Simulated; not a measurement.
**Ionising einsteinium step by step, Es²²⁺ to Es²⁷⁺**

The task here is to estimate one member of a computed series from the others.

The numbers are computed with a radial shooting solver on a logarithmic mesh, Libxc functionals (Dirac Kohn-Sham, PBE, spin-unpolarised, spherical densities, finite nucleus; open shells fill j = l - 1/2 first), except any that are marked as measured or tabulated.

**The atom as given**

| Quantity | Value |
| --- | --- |
| element | einsteinium (Z = 99) |
| charges | 22 to 27 |
| first configuration | [Xe] 4f14 5d9 |
| last configuration | [Xe] 4f14 5d4 |

Set-up of the first run:

Input:

```text
Z 99
configuration [Xe] 4f14 5d9 6s0 6p0
relativity Dirac
functional pbe,pbe
spin unpolarised
j_filling energy
nucleus finite rms 5.8505 fm
c 137.035999084
```

Steps of the session up to this table: Es²²⁺, [Xe] 4f14 5d9; Es²³⁺, [Xe] 4f14 5d8; Es²⁴⁺, [Xe] 4f14 5d7; Es²⁵⁺, [Xe] 4f14 5d6; Es²⁶⁺, [Xe] 4f14 5d5; Es²⁷⁺, [Xe] 4f14 5d4.

One of the session's tables, all rows but one given; the rest of the session is left out.

```
species  Δ-SCF (eV)  −ε(HOMO) (eV)
  Es²²⁺      608.07         592.09
  Es²³⁺      640.29         624.12
  Es²⁴⁺      672.90         656.53
  Es²⁵⁺           ?              ?
  Es²⁶⁺      739.22         722.49
```

**Question.** Estimate the row for Es²⁵⁺.

The run gave: Δ-SCF (eV): 705.88; −ε(HOMO) (eV): 689.33. In the column «Δ-SCF (eV)» it lies between Es²⁴⁺ (672.90) and Es²⁶⁺ (739.22).

Minus the highest eigenvalue gives 97 to 98 % of the Δ-SCF value along the ladder. Spin polarisation and multiplet splitting are left out, so open shells lie too high by an amount that depends on their filling.

Timing: 6 timed runs behind this took 0.12 to 3 s of wall time each (median 0.13 s), on one thread (processor not recorded).
